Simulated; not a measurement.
# ZrHS2: the cost of one run

Method: DFT PBE+D3(BJ), scalar-relativistic, plane waves, PAW.

**1. The system as given**

It takes space group P1 (No. 1, triclinic). The conventional cell has a = 3.649 Å, b = 3.649 Å, c = 19.917 Å, α = 90.00°, β = 90.00°, γ = 120.00°. Around S (site symmetry 1) lie 3 Zr at 2.56 Å. Zr (site symmetry 1) is surrounded by 1 H at 2.12 Å and 6 S at 2.56 Å. S (site symmetry 1) is surrounded by 1 H at 1.25 Å. H (site symmetry 1) is surrounded by 1 S at 1.25 Å.

Structure file:

```cif
data_structure
_symmetry_space_group_name_H-M 'P1'
_symmetry_Int_Tables_number 1
_cell_length_a 3.6488
_cell_length_b 3.6488
_cell_length_c 19.9172
_cell_angle_alpha 90.000
_cell_angle_beta 90.000
_cell_angle_gamma 120.000
_cell_volume 229.65
loop_
_atom_site_label
_atom_site_type_symbol
_atom_site_symmetry_multiplicity
_atom_site_Wyckoff_symbol
_atom_site_fract_x
_atom_site_fract_y
_atom_site_fract_z
_atom_site_occupancy
S1 S 1 a 0.66667 0.33333 0.20083 1
Zr1 Zr 1 a 0.00000 0.00000 0.27406 1
S2 S 1 a 0.33333 0.66667 0.34730 1
H1 H 1 a 0.66667 0.66667 0.36135 1
```

This is the geometry of the first run shown, built on a cell relaxed beforehand with the same method.

**2. The scan**

Atoms count from 1 in the order of the input.

H is moved along a line over the surface and along the normal, above a rigid substrate.

The axes are (1) position of H4 along the first surface vector, from above S3: 6 values from 0.00 to 3.04 Å, periodic; (2) height of H4 above the plane of S3: 8 values from −0.13 to 3.11 Å.

Nothing else is relaxed. Points are written as (first, second).

**3. Point (1.22 Å, 0.28 Å)**

The cell repeats along c, and a dipole correction in the vacuum removes the field between the copies.

Contents of input.yaml:

```yaml
crystal:
  lattice:
    - [3.6488385572, 0.0, 0.0]
    - [-1.8244192786, 3.1599868848, 0.0]
    - [0.0, 0.0, 19.9171502199]
  atoms:
    - { symbol: S, position: [0.6666666667, 0.3333333333, 0.2008319441] }
    - { symbol: Zr, position: [0.0, 0.0, 0.2740640629] }
    - { symbol: S, position: [0.3333333333, 0.6666666667, 0.3472961816] }
    - { symbol: H, position: [0.6666666667, 0.6666666667, 0.3613544177], spin: 1.0 }
basis:
  ecutwfc: 420
kpoints:
  mp_grid: { grid: [9, 9, 1] }
hamiltonian:
  xc: pbe
  pseudopotentials: { kind: paw, paw: { folder: soft_1 } }
  dispersion: d3bj
scf:
  occupations: { method: gaussian, width: 0.05 }
output:
  forces: true
  eigenvalues: true
  populations: true
magnetization:
  spin_polarized: true
efield:
  axis: 3
  dipole_correction: true
  ramp_width: 0.04
```

Launch:

```sh
$ dft run input.yaml --threads 1 --pin off --max-ram 3072MiB --backend cpu --events-out ev --progress --plain --runs-dir out
```

**Question.** How long does this run take on 1 thread of Arm Neoverse V1, shared host, and how much memory does it need?

About 70 s, with a peak of 0.57 GiB.
